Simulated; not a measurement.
# Ionising polonium step by step, Po⁶³⁺ to Po⁸³⁺

One table from this session's results is given with a row withheld; the runs are named, their logs left out.

Method: scalar-relativistic Kohn-Sham, PBE, spin-unpolarised, spherical densities, point nucleus. Code: a radial shooting solver on a logarithmic mesh, Libxc functionals.

## The atom as given

```
element             : polonium (Z = 84)
charges             : 63 to 83
first configuration : [Ar] 3d3
last configuration  : 1s1
```

The outer shells:

Po⁶³⁺
```
[Ar] core
3d [↑ ][↑ ][↑ ][  ][  ]
```

Po⁸³⁺
```
1s [↑ ]
```

Set-up of the first run:

Input:

```text
Z 84
configuration [Ar] 3d3
relativity scalar-relativistic
functional pbe,pbe
spin unpolarised
nucleus point
c 137.035999084
```

Among the steps run: Po⁶³⁺, [Ar] 3d3.

One of the session's tables, all rows but one given; the rest of the session is left out.

Radial moments (bohr):

```
level      <r>  outermost maximum (interpolated)  90 % within  nodes
   1s  0.01552                           0.00947       0.0285      0
   2s  0.06496                            0.0551        0.101      1
   2p  0.05921                            0.0461       0.0965      0
   3s   0.1606                             0.151        0.234      2
   3p        ?                                 ?            ?      ?
   3d   0.1432                             0.121        0.219      0
```

**Question.** Estimate the row for 3p.

**Answer.** <r>: 0.1606; outermost maximum (interpolated): 0.150; 90 % within: 0.239; nodes: 1.

Limits of these values: Spin polarisation and multiplet splitting are left out, so open shells lie too high by an amount that depends on their filling.

Cost: 21 timed runs behind this took 0.02 to 0.07 s of wall time each (median 0.05 s), on one thread (processor not recorded).
